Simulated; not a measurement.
# Hf3TiO8: the cell at several levels of theory, part 3 of 3

The system is Hf3TiO8 (rutile host), a generated structure that needn't be the ground state.

Plane waves. The steps go on from the part before.

### 4 Relaxing with PBEsol

The cell of step 2 is the starting point.

File input.yaml:

```yaml
crystal:
  lattice:
    - [3.4048142139, -3.410617457, 0.0]
    - [3.4048142139, 3.410617457, 0.0]
    - [0.0, 0.0, 6.3499021354]
  atoms:
    - { symbol: Hf, position: [0.5, 0.5, 0.0] }
    - { symbol: Hf, position: [0.0, 0.0, 0.7454130048] }
    - { symbol: O, position: [0.194547434, 0.194547434, 0.0] }
    - { symbol: O, position: [0.805452566, 0.805452566, 0.0] }
    - { symbol: O, position: [0.6905560433, 0.3094439567, 0.7380922403] }
    - { symbol: O, position: [0.3094439567, 0.6905560433, 0.7380922403] }
    - { symbol: Ti, position: [0.5, 0.5, 0.5] }
    - { symbol: Hf, position: [0.0, 0.0, 0.2545869952] }
    - { symbol: O, position: [0.2042174022, 0.2042174022, 0.5] }
    - { symbol: O, position: [0.7957825978, 0.7957825978, 0.5] }
    - { symbol: O, position: [0.6905560433, 0.3094439567, 0.2619077597] }
    - { symbol: O, position: [0.3094439567, 0.6905560433, 0.2619077597] }
kpoints:
  mp_grid: { grid: [6, 6, 4] }
hamiltonian:
  xc: pbesol
scf:
  occupations: { method: fermi_dirac, width: 0.02 }
relax:
  f_tol: 0.005
  cell: {}
```

The log of the run:

```text
[... 5 set-up lines as earlier in the session ...]
Functional definition: PBEsol
  exchange = pbesol_x
  correlation = pbesol_c
Crystal: 12 atoms, lattice volume = 147.477 Å³
Basis set: ecut = 420 eV, 2865 PW (Γ), exchange–correlation on 72×72×90 points (8 copies of the dense FFT grid, shifted against one another)
Bands: 83, of which v1, the nominal top of the filled ones, is band 69 counted from 1 (68 counted from 0)
[... 2 set-up lines as earlier in the session ...]
k-points: 39 of 144
[... 4 set-up lines as earlier in the session ...]
PAW frozen core: Hf, regenerated for the run's functional, and the local potential with it (the file was generated under x = pbe(κ = 0.804, μ = 0.2195149727645171), c = pbe(β = 0.06672455060314922))
PAW frozen core: O, regenerated for the run's functional, and the local potential with it (the file was generated under x = pbe(κ = 0.804, μ = 0.2195149727645171), c = pbe(β = 0.06672455060314922))
PAW frozen core: Ti, regenerated for the run's functional, and the local potential with it (the file was generated under x = pbe(κ = 0.804, μ = 0.2195149727645171), c = pbe(β = 0.06672455060314922))
[... 5 set-up lines as earlier in the session ...]
Functional: x = pbesol(κ = 0.804, μ = 0.12345679012345678), c = pbesol(β = 0.046)
SCF iter   1: F=—  HF=-53774.916606 eV  |F-HF|=—  |Δ(HF+E_count)|=         —  Δρ=1.61e-2  dr2=3.16e-1  ethr=1.77e-3  ⟨swp⟩=5.2  Hψ=9982  notcnv=0  defer=42
preconditioner: auto → Resta (q_TF=auto, 2.698 Å⁻¹)  ε∞=5.3  [insulator: Δε(μ)=2.418 eV  Ē_g=16.840 eV  σ=0.020 eV  W_gap=1.00  n_scr=40 (ndim 8)  ℏωp=34.9 eV  f_vac=0.076  D(μ)=0.00/eV (n_scr^D=0)  ε∞_Penn≈5.3]
SCF iter   2: F=—  HF=-53774.840340 eV  |F-HF|=—  |Δ(HF+E_count)|=   7.63e-2  Δρ=4.06e-3  dr2=2.30e-2  ethr=2.29e-4  ⟨swp⟩=2.1  Hψ=5896  notcnv=0  defer=337
SCF iter   3: F=—  HF=-53774.837246 eV  |F-HF|=—  |Δ(HF+E_count)|=   3.09e-3  Δρ=1.64e-3  dr2=3.67e-3  ethr=1.67e-5  ⟨swp⟩=2.7  Hψ=5723  notcnv=0  defer=337
SCF iter   4: F=—  HF=-53774.837115 eV  |F-HF|=—  |Δ(HF+E_count)|=   1.31e-4  Δρ=8.65e-4  dr2=9.08e-4  ethr=2.66e-6  ⟨swp⟩=2.0  Hψ=3984  notcnv=0  defer=337
SCF iter   5: F=—  HF=-53774.836710 eV  |F-HF|=—  |Δ(HF+E_count)|=   4.05e-4  Δρ=3.30e-4  dr2=1.53e-4  ethr=6.58e-7  ⟨swp⟩=2.0  Hψ=4943  notcnv=0  defer=337
SCF iter   6: F=—  HF=-53774.836848 eV  |F-HF|=—  |Δ(HF+E_count)|=   1.38e-4  Δρ=8.03e-5  dr2=8.31e-6  ethr=1.11e-7  ⟨swp⟩=2.0  Hψ=4959  notcnv=0  defer=337
SCF iter   7: F=—  HF=-53774.837214 eV  |F-HF|=—  |Δ(HF+E_count)|=   3.66e-4  Δρ=2.09e-5  dr2=6.59e-7  ethr=6.02e-9  ⟨swp⟩=2.0  Hψ=5928  notcnv=0  defer=337
SCF iter   8: F=—  HF=-53774.837214 eV  |F-HF|=—  |Δ(HF+E_count)|=   1.97e-8  Δρ=1.39e-5  dr2=3.13e-7  ethr=7.25e-11  ⟨swp⟩=5.0  Hψ=12558  notcnv=0
SCF iter   9: F=-53774.837214 eV  HF=-53774.837214 eV  |F-HF|=4.36e-9  |Δ(HF+E_count)|=   2.00e-8  Δρ=3.43e-6  dr2=2.27e-8  ethr=7.25e-11  ⟨swp⟩=2.5  Hψ=11953  notcnv=0
SCF 1 converged in 9 iterations: F = -53774.837214 eV  dr2 = 2.27e-8
relax step   1: F+E_penalty+E_count = -53774.83721411 eV  Δ(F+E_penalty+E_count) = +0.000e0 eV  max|allowed force component| = 9.246e-2 eV/Å  Δτ_max = 0.0000 Å  P = -6.390 GPa  Ω = 147.477 Å³  (9 SCF iters, dr2 threshold 1.00e-7 eV, accepted)
Crystal: 12 atoms, lattice volume = 142.777 Å³
Basis set: ecut = 420 eV, 2797 PW (Γ), exchange–correlation on 72×72×90 points (8 copies of the dense FFT grid, shifted against one another)
Initial density: handed on by an earlier stage of this run
Initial wavefunctions: those handed on with the density
iter 1 solved again at ethr=3.61e-5 eV; its pass at ethr=3.10e-3 eV (dr2=4.98e-2 eV) is discarded
SCF iter   1: F=—  HF=-53774.952723 eV  |F-HF|=—  |Δ(HF+E_count)|=         —  Δρ=4.95e-3  dr2=5.12e-2  ethr=3.61e-5  ⟨swp⟩=1.8  Hψ=13153  notcnv=0
preconditioner: auto → Resta (q_TF=auto, 2.713 Å⁻¹)  ε∞=5.3  [insulator: Δε(μ)=2.656 eV  Ē_g=17.022 eV  σ=0.020 eV  W_gap=1.00  n_scr=40 (ndim 8)  ℏωp=35.4 eV  f_vac=0.062  D(μ)=0.00/eV (n_scr^D=0)  ε∞_Penn≈5.3]
SCF iter   2: F=—  HF=-53774.943077 eV  |F-HF|=—  |Δ(HF+E_count)|=   9.65e-3  Δρ=2.36e-3  dr2=1.14e-2  ethr=3.61e-5  ⟨swp⟩=2.7  Hψ=4802  notcnv=0
SCF iter   3: F=—  HF=-53774.940807 eV  |F-HF|=—  |Δ(HF+E_count)|=   2.27e-3  Δρ=1.32e-3  dr2=4.32e-3  ethr=8.28e-6  ⟨swp⟩=2.0  Hψ=6352  notcnv=0
SCF iter   4: F=—  HF=-53774.939849 eV  |F-HF|=—  |Δ(HF+E_count)|=   9.59e-4  Δρ=4.09e-4  dr2=3.17e-4  ethr=3.13e-6  ⟨swp⟩=2.0  Hψ=5341  notcnv=0
SCF iter   5: F=—  HF=-53774.939523 eV  |F-HF|=—  |Δ(HF+E_count)|=   3.26e-4  Δρ=2.56e-4  dr2=9.23e-5  ethr=2.30e-7  ⟨swp⟩=2.0  Hψ=5910  notcnv=0
SCF iter   6: F=—  HF=-53774.939550 eV  |F-HF|=—  |Δ(HF+E_count)|=   2.71e-5  Δρ=1.00e-4  dr2=1.42e-5  ethr=6.69e-8  ⟨swp⟩=2.0  Hψ=4991  notcnv=0
SCF iter   7: F=—  HF=-53774.939551 eV  |F-HF|=—  |Δ(HF+E_count)|=   1.15e-6  Δρ=3.79e-5  dr2=2.09e-6  ethr=1.03e-8  ⟨swp⟩=2.0  Hψ=5924  notcnv=0
SCF iter   8: F=-53774.939552 eV  HF=-53774.939552 eV  |F-HF|=2.57e-7  |Δ(HF+E_count)|=   3.40e-7  Δρ=1.47e-5  dr2=3.55e-7  ethr=8.70e-10  ⟨swp⟩=4.0  Hψ=11412  notcnv=0
SCF 2 converged in 8 iterations: F = -53774.939552 eV  dr2 = 3.55e-7
relax step   2: F+E_penalty+E_count = -53774.93955193 eV  Δ(F+E_penalty+E_count) = -1.023e-1 eV  max|allowed force component| = 2.313e-1 eV/Å  Δτ_max = 0.0056 Å  P = +0.965 GPa  Ω = 142.777 Å³  energy of the carried Pulay correction = +2.237e-2 eV  (8 SCF iters, dr2 threshold 1.20e-6 eV, accepted)
Crystal: 12 atoms, lattice volume = 143.307 Å³
Basis set: ecut = 420 eV, 2813 PW (Γ), exchange–correlation on 72×72×90 points (8 copies of the dense FFT grid, shifted against one another)
iter 1 solved again at ethr=2.16e-6 eV; its pass at ethr=3.10e-3 eV (dr2=2.98e-3 eV) is discarded
SCF iter   1: F=—  HF=-53774.941772 eV  |F-HF|=—  |Δ(HF+E_count)|=         —  Δρ=1.10e-3  dr2=2.78e-3  ethr=2.16e-6  ⟨swp⟩=2.1  Hψ=13024  notcnv=0
preconditioner: auto → Resta (q_TF=auto, 2.711 Å⁻¹)  ε∞=5.3  [insulator: Δε(μ)=2.588 eV  Ē_g=16.958 eV  σ=0.020 eV  W_gap=1.00  n_scr=40 (ndim 8)  ℏωp=35.4 eV  f_vac=0.069  D(μ)=0.00/eV (n_scr^D=0)  ε∞_Penn≈5.3]
SCF iter   2: F=—  HF=-53774.941622 eV  |F-HF|=—  |Δ(HF+E_count)|=   1.50e-4  Δρ=5.02e-4  dr2=3.57e-4  ethr=2.02e-6  ⟨swp⟩=2.2  Hψ=4830  notcnv=0
SCF iter   3: F=—  HF=-53774.941774 eV  |F-HF|=—  |Δ(HF+E_count)|=   1.52e-4  Δρ=2.64e-4  dr2=1.33e-4  ethr=2.58e-7  ⟨swp⟩=2.0  Hψ=6045  notcnv=0
SCF iter   4: F=—  HF=-53774.941739 eV  |F-HF|=—  |Δ(HF+E_count)|=   3.47e-5  Δρ=8.62e-5  dr2=1.38e-5  ethr=9.65e-8  ⟨swp⟩=2.0  Hψ=4309  notcnv=0
SCF iter   5: F=—  HF=-53774.941738 eV  |F-HF|=—  |Δ(HF+E_count)|=   1.29e-6  Δρ=4.36e-5  dr2=2.76e-6  ethr=9.98e-9  ⟨swp⟩=2.1  Hψ=5944  notcnv=0
SCF iter   6: F=-53774.941738 eV  HF=-53774.941738 eV  |F-HF|=9.96e-8  |Δ(HF+E_count)|=   3.59e-7  Δρ=1.30e-5  dr2=3.31e-7  ethr=8.70e-10  ⟨swp⟩=4.1  Hψ=10759  notcnv=0
SCF 3 converged in 6 iterations: F = -53774.941738 eV  dr2 = 3.31e-7
relax step   3: F+E_penalty+E_count = -53774.94173820 eV  Δ(F+E_penalty+E_count) = -2.186e-3 eV  max|allowed force component| = 5.138e-2 eV/Å  Δτ_max = 0.0065 Å  P = -0.038 GPa  Ω = 143.307 Å³  energy of the carried Pulay correction = +1.982e-2 eV  (6 SCF iters, dr2 threshold 1.20e-6 eV, accepted)
[... 9 lines left out ...]
relax step   4: F+E_penalty+E_count = -53774.94191172 eV  Δ(F+E_penalty+E_count) = -1.735e-4 eV  max|allowed force component| = 7.975e-3 eV/Å  Δτ_max = 0.0012 Å  P = -0.026 GPa  Ω = 143.294 Å³  energy of the carried Pulay correction = +1.988e-2 eV  (5 SCF iters, dr2 threshold 1.65e-7 eV, accepted)
[... 9 lines left out ...]
relax step   5: F+E_penalty+E_count = -53774.94205043 eV  Δ(F+E_penalty+E_count) = -1.387e-4 eV  max|allowed force component| = 5.756e-3 eV/Å  Δτ_max = 0.0003 Å  P = +0.002 GPa  Ω = 143.269 Å³  energy of the carried Pulay correction = +2.000e-2 eV  (5 SCF iters, dr2 threshold 9.43e-9 eV, accepted)
[... 10 lines left out ...]
relax step   6: F+E_penalty+E_count = -53774.94207734 eV  Δ(F+E_penalty+E_count) = -2.691e-5 eV  max|allowed force component| = 1.093e-3 eV/Å  Δτ_max = 0.0004 Å  P = -0.000 GPa  Ω = 143.265 Å³  energy of the carried Pulay correction = +2.002e-2 eV  (6 SCF iters, dr2 threshold 2.07e-9 eV, accepted)
[... 11 lines left out ...]
relax step   7: F+E_penalty+E_count = -53774.92481078 eV  Δ(F+E_penalty+E_count) = +1.727e-2 eV  max|allowed force component| = 1.892e-3 eV/Å  Δτ_max = 0.0000 Å  P = -0.222 GPa  Ω = 143.265 Å³  stress off target by 2.31e-1 GPa  SCF on the basis re-selected at this cell (its energy is not comparable with the rows above)  (7 SCF iters)
[... 11 lines left out ...]
relax step   8: F+E_penalty+E_count = -53774.92557688 eV  Δ(F+E_penalty+E_count) = -7.661e-4 eV  max|allowed force component| = 4.739e-4 eV/Å  Δτ_max = 0.0002 Å  P = -0.005 GPa  Ω = 143.125 Å³  energy of the carried Pulay correction = +6.661e-4 eV  (5 SCF iters, dr2 threshold 1.34e-7 eV, accepted)
iter 1 solved again at ethr=6.34e-8 eV; its pass at ethr=3.10e-3 eV (dr2=8.74e-5 eV) is discarded
SCF iter   1: F=—  HF=-53774.924338 eV  |F-HF|=—  |Δ(HF+E_count)|=         —  Δρ=1.20e-5  dr2=8.88e-8  ethr=6.34e-8  ⟨swp⟩=3.1  Hψ=19626  notcnv=0
preconditioner: auto → Resta (q_TF=auto, 2.712 Å⁻¹)  ε∞=5.3  [insulator: Δε(μ)=2.610 eV  Ē_g=16.974 eV  σ=0.020 eV  W_gap=1.00  n_scr=40 (ndim 8)  ℏωp=35.4 eV  f_vac=0.069  D(μ)=0.00/eV (n_scr^D=0)  ε∞_Penn≈5.3]
SCF iter   2: F=—  HF=-53774.924987 eV  |F-HF|=—  |Δ(HF+E_count)|=   6.49e-4  Δρ=6.32e-6  dr2=3.68e-8  ethr=6.44e-11  ⟨swp⟩=2.5  Hψ=6169  notcnv=0
SCF iter   3: F=—  HF=-53774.924987 eV  |F-HF|=—  |Δ(HF+E_count)|=   1.84e-8  Δρ=3.49e-6  dr2=1.51e-8  ethr=2.66e-11  ⟨swp⟩=2.0  Hψ=5275  notcnv=0
SCF iter   4: F=—  HF=-53774.924987 eV  |F-HF|=—  |Δ(HF+E_count)|=   1.17e-9  Δρ=1.01e-6  dr2=1.59e-9  ethr=1.10e-11  ⟨swp⟩=2.0  Hψ=5231  notcnv=0
SCF iter   5: F=—  HF=-53774.924987 eV  |F-HF|=—  |Δ(HF+E_count)|=  7.28e-10  Δρ=5.75e-7  dr2=5.57e-10  ethr=1.15e-12  ⟨swp⟩=2.0  Hψ=5349  notcnv=0
SCF iter   6: F=—  HF=-53774.924987 eV  |F-HF|=—  |Δ(HF+E_count)|=  1.31e-10  Δρ=3.68e-7  dr2=1.72e-10  ethr=1.00e-12  ⟨swp⟩=2.1  Hψ=4397  notcnv=0
SCF iter   7: F=-53774.924987 eV  HF=-53774.924987 eV  |F-HF|=0.00e0  |Δ(HF+E_count)|=  4.37e-11  Δρ=9.59e-8  dr2=9.98e-12  ethr=1.00e-12  ⟨swp⟩=4.0  Hψ=10774  notcnv=0
SCF 9 converged in 7 iterations: F = -53774.924987 eV  dr2 = 9.98e-12
relax step   9: F+E_penalty+E_count = -53774.92498728 eV  Δ(F+E_penalty+E_count) = +5.896e-4 eV  max|allowed force component| = 4.403e-4 eV/Å  Δτ_max = 0.0000 Å  P = -0.009 GPa  Ω = 143.125 Å³  stress off target by 1.14e-2 GPa  SCF on the basis re-selected at this cell (its energy is not comparable with the rows above)  (7 SCF iters)
basis re-selected at this cell: Δ(F+E_penalty+E_count) = +5.896e-4 eV, ΔP = -0.004 GPa vs the last step (what re-selecting the basis moved, of the pressure what is left beyond the Pulay correction that the steps carried, after the strain that the cell walked since its last selection, with what the two solves' SCF thresholds leave and, on support functions, any second-order correction that the steps lacked; it is no measure of the basis error at this ecutwfc). This SCF's stress stands 1.14e-2 GPa from its target on what of the cell is left free (relax.cell.stress_tol is 5.00e-2 GPa) and its largest allowed force component is 4.40e-4 eV/Å (relax.f_tol is 5.00e-3 eV/Å): within both
SCF converged after 7 iterations
Free energy (F): -53774.924987 eV
Harris-Foulkes:  -53774.924987 eV  (|F-HF|=0.00e0)
Internal energy: -53774.924987 eV  (E = F + TS)
E sigma→0 (E₀):  -53774.924987 eV
Fermi energy:    13.035294 eV
--- Per-component energies (eV) ---
  E_band       = -397.947527
  E_kinetic    = 2933.513700
  E_local      = -21449.170405  (includes V_loc(G=0)·N_el)
  E_nonlocal   = -3320.763063
  E_hartree    = 9647.988857
  E_xc         = -1572.220643
  E_vxc        = -1666.848387  (∫ρ·V_xc dr)
  E_paw        = -22660.846169  (= ΣΔE_a)
  E_vpaw       = 3809.323022  (= ΣTr[D̂ρ^β])
  E_aug_tail   = 0.020001  (compensation charges beyond the density's cutoff)
  E_ewald      = -17357.622227
  E_core_change = 4.174962  (= ΣΔE_core)
  E_smearing   = -0.000000  (= −TS)
  E_closure    = -0.000000  (closes the sum)
  Σ components = -53774.924987   (vs F -53774.924987, Δ=0.00e0)
--- Forces (eV/Å), atoms counted from 1 ---
  atom   1  Hf     0.00000000     0.00000000    -0.00000000
  atom   2  Hf     0.00000000     0.00000000    -0.00020608
  atom   3  O     -0.00034748     0.00000000     0.00000000
  atom   4  O      0.00034748     0.00000000    -0.00000000
  atom   5  O      0.00000000    -0.00014730    -0.00009912
  atom   6  O     -0.00000000     0.00014730    -0.00009912
  atom   7  Ti    -0.00000000     0.00000000     0.00000000
  atom   8  Hf    -0.00000000     0.00000000     0.00020608
  atom   9  O      0.00044033     0.00000000     0.00000000
  atom  10  O     -0.00044033     0.00000000    -0.00000000
  atom  11  O      0.00000000    -0.00014730     0.00009912
  atom  12  O     -0.00000000     0.00014730     0.00009912
  max |Σ_I F_I| component: 5.31e-18 eV/Å
--- Stress (GPa, compression-positive) ---
       -0.006555      -0.000000      -0.000000
       -0.000000      -0.011412      -0.000000
       -0.000000      -0.000000      -0.010311
  P = ⅓ Tr σ = -0.0094 GPa (-0.094 kbar)
--- Band table (eV; the first three rows and the last of 39) ---
  k-point 0: bands = ["-48.6906", "-48.6038", "-48.5760", "-44.7593", "-21.1835", "-21.0921", "-21.0758", "-17.9134", "-17.6377", "-17.6006", "-17.5374", "-17.4101", "-17.3735", "-17.3671", "-17.3319", "-17.1652", "-6.0370", "-5.1657", "-4.8856", "-4.6272", "-4.5943", "-4.4368", "-4.0978", "-4.0668", "1.4442", "1.4445", "1.4591", "1.4698", "1.4773", "1.4845", "1.4895", "1.5388", "1.5529", "1.5566", "1.5644", "1.5657", "1.5658", "1.5757", "1.5782", "1.5925", "1.6043", "1.6052", "1.6191", "1.6202", "1.6564", "6.0440", "6.5590", "7.1583", "7.4787", "7.6477", "8.0561", "8.0880", "8.2178", "8.3788", "8.4014", "8.4120", "9.1586", "9.4274", "9.6027", "9.6922", "9.7392", "9.8285", "10.0541", "10.4277", "10.8166", "11.0474", "11.2874", "11.3572", "11.7438", "14.3553", "14.7501", "14.8677", "15.3302", "16.2590", "16.7671", "17.0508", "17.2685", "17.4502", "17.5702", "17.5875", "18.1336", "18.4317", "18.5013"]
  k-point 1: bands = ["-48.6906", "-48.5999", "-48.5799", "-44.7593", "-21.1787", "-21.0919", "-21.0757", "-17.8129", "-17.6210", "-17.5984", "-17.5476", "-17.4213", "-17.3935", "-17.3501", "-17.3390", "-17.2817", "-5.8551", "-5.0641", "-4.8586", "-4.7755", "-4.5510", "-4.4485", "-4.2135", "-4.1465", "1.4444", "1.4448", "1.4554", "1.4708", "1.4772", "1.4833", "1.4881", "1.5457", "1.5570", "1.5601", "1.5635", "1.5695", "1.5716", "1.5744", "1.5812", "1.5885", "1.5947", "1.5992", "1.6075", "1.6218", "1.6466", "6.3015", "6.7427", "7.3264", "7.5333", "7.7687", "7.8895", "7.9189", "8.0551", "8.2549", "8.2584", "8.5750", "8.6208", "9.5880", "9.6002", "9.8349", "9.9668", "10.0648", "10.4401", "10.4619", "10.4734", "10.7294", "11.0384", "11.1813", "11.6507", "14.5278", "14.6676", "14.9358", "15.5916", "16.3724", "16.6317", "16.7825", "17.3597", "17.4518", "17.4537", "17.6819", "18.0727", "18.6493", "18.6940"]
  k-point 2: bands = ["-48.6906", "-48.5928", "-48.5870", "-44.7593", "-21.1739", "-21.0917", "-21.0757", "-17.6009", "-17.5992", "-17.5962", "-17.5474", "-17.5216", "-17.4371", "-17.4040", "-17.3449", "-17.3426", "-5.4835", "-5.2998", "-4.8826", "-4.5530", "-4.5505", "-4.4440", "-4.4078", "-4.2931", "1.4446", "1.4450", "1.4518", "1.4717", "1.4771", "1.4823", "1.4868", "1.5585", "1.5614", "1.5657", "1.5670", "1.5697", "1.5704", "1.5782", "1.5795", "1.5833", "1.5913", "1.5914", "1.5939", "1.6226", "1.6338", "6.8564", "7.0917", "7.1049", "7.3424", "7.7589", "7.7903", "7.8411", "8.0393", "8.1365", "8.1688", "8.5889", "8.6966", "9.4008", "9.4104", "10.0274", "10.1663", "10.2030", "10.3430", "10.4686", "10.6014", "10.6966", "10.7855", "11.0540", "11.4128", "14.5869", "14.6617", "15.0079", "15.8479", "16.4901", "16.5390", "16.6423", "17.1366", "17.3291", "17.3368", "18.0619", "18.0690", "18.6769", "18.7744"]
  k-point 38: bands = ["-48.6904", "-48.5928", "-48.5871", "-44.7593", "-21.1735", "-21.0931", "-21.0775", "-17.6191", "-17.6128", "-17.5887", "-17.5554", "-17.5203", "-17.4412", "-17.4095", "-17.3365", "-17.3356", "-5.1459", "-5.0558", "-4.9430", "-4.7534", "-4.6178", "-4.5287", "-4.4808", "-4.3587", "1.4413", "1.4431", "1.4536", "1.4777", "1.4788", "1.4844", "1.4936", "1.5587", "1.5639", "1.5661", "1.5684", "1.5688", "1.5746", "1.5800", "1.5814", "1.5842", "1.5849", "1.5856", "1.5867", "1.6094", "1.6212", "6.8532", "6.9658", "7.0864", "7.2184", "7.3469", "7.4708", "7.5735", "7.6554", "9.1416", "9.1502", "9.1597", "9.3262", "9.7622", "9.9726", "10.0128", "10.0456", "10.0898", "10.2830", "10.3085", "10.3146", "10.3835", "10.6467", "10.7948", "10.8171", "14.6668", "14.7784", "15.0604", "15.9627", "16.6665", "16.8176", "17.0391", "17.3032", "17.3306", "17.3729", "17.6165", "17.6433", "18.3762", "18.5133"]
--- Relaxed structure (7 steps of the walk, 7 accepted, 2 SCFs on fresh bases) ---
  F+E_penalty+E_count = -53774.92498728 eV   max|allowed force component| = 4.403e-4 eV/Å   (the final SCF, on the basis selected at the relaxed cell)
  cell:  # Å, volume = 143.1248 Å³
    - [3.369536370641598, -3.3740146545896876, 0.0]
    - [3.369536370641598, 3.3740146545896876, 0.0]
    - [0.0, 0.0, 6.294595206708508]
  atoms:
    - { symbol: Hf, position: [0.5, 0.5, -9.960015978157605e-21] }
    - { symbol: Hf, position: [1.1609503991092542e-20, 1.1609503991092542e-20, 0.745438588131939] }
    - { symbol: O, position: [0.19463791277587872, 0.19463791277587872, -9.960015978157605e-21] }
    - { symbol: O, position: [0.8053620872241216, 0.8053620872241216, -9.960015978157605e-21] }
    - { symbol: O, position: [0.6907569156257238, 0.30924308437427617, 0.7379604677286064] }
    - { symbol: O, position: [0.30924308437427617, 0.6907569156257238, 0.7379604677286064] }
    - { symbol: Ti, position: [0.5, 0.5, 0.5000000000000001] }
    - { symbol: Hf, position: [1.1609503991092542e-20, 1.1609503991092542e-20, 0.2545614118680614] }
    - { symbol: O, position: [0.20485138561949723, 0.20485138561949723, 0.5000000000000001] }
    - { symbol: O, position: [0.7951486143805029, 0.7951486143805029, 0.5000000000000001] }
    - { symbol: O, position: [0.6907569156257238, 0.30924308437427617, 0.2620395322713938] }
    - { symbol: O, position: [0.30924308437427617, 0.6907569156257238, 0.2620395322713938] }
```

Wall time 39 s (1 × NVIDIA H100 80GB HBM3 with 2 threads of AMD EPYC 7R13 (Zen 3), shared host); peak host memory 1.1 GiB.

Step by step:

```csv
step,energy change (meV/atom),largest force (eV/Å),pressure (GPa),volume (Å³/atom)
1,0.0,0.0925,-6.39,12.290
2,-8.5,0.2313,0.96,11.898
3,-8.7,0.0514,-0.04,11.942
4,-8.7,0.0080,-0.03,11.941
5,-8.7,0.0058,0.00,11.939
6,-8.7,0.0011,0.00,11.939
7,-7.3,0.0019,-0.22,11.939
8,-7.4,0.0005,-0.01,11.927
9,-7.3,0.0004,-0.01,11.927
```

Step 7 solves the same cell on a plane-wave basis chosen anew, so the energy can jump there without a move.

The table lists every geometry solved, with passes on a fresh basis, whose energies don't compare exactly with the rows above.

```
                       before   after   change
                a (Å)   6.810   6.739  -1.04 %
                b (Å)   6.821   6.748  -1.07 %
                c (Å)   6.350   6.295  -0.87 %
     volume (Å³/atom)  12.290  11.927  -2.95 %
shortest distance (Å)   1.994   1.975  -0.94 %
          space group    Cmmm    Cmmm     same
```

### 5 Results

What follows sums up all 3 parts.

```
 level  a (Å)  b (Å)  c (Å)  volume (Å³/atom)  space group  SCF geometries
   PBE  6.810  6.821  6.350            12.290         Cmmm              11
r2SCAN  6.747  6.760  6.317            12.007         Cmmm               7
PBEsol  6.739  6.748  6.295            11.927         Cmmm               9
```

**Reading.** From the start to the first minimum the volume moved by -21.4 %. PBEsol gives the smallest cell and PBE the largest; they differ by 3.0 % in volume, a mean of 1.0 % in length. The meshes differ: PBE 4×4×4, r2SCAN 6×6×4, PBEsol 6×6×4.
